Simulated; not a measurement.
# Ni: one candidate structure, part 2 of 2

Aim: relax Ni from this start, beta-tin type (I4_1/amd, No. 141), and see where it ends.

DFT PBEsol, scalar-relativistic, plane waves, PAW. Earlier steps stand in the parts before.

### Step 5. Results

The summary covers parts 1 to 2. Changes of volume or cell count from the first structure of part 1.

```
           quantity                                                                      value
cell (conventional)  a = 4.380 Å, b = 4.380 Å, c = 2.381 Å, α = 90.00°, β = 90.00°, γ = 90.00°
        space group                                                         I4_1/amd (No. 141)
             volume                                                              11.42 Å³/atom
    gap on the mesh                                                               none (metal)
     largest moment                                                                    0.67 μB
```

What this shows: The space group stayed I4_1/amd, and from the first guess the volume went from 10.88 to 11.42 Å³/atom.

Wall time of the runs with 2 atoms in the input: PBEsol single point, 11 s; PBEsol cell relaxation (2 runs), 39 s to 12 min each. They ran on one thread (processor not recorded). Each time covers all that its run computed. The program was a development build.
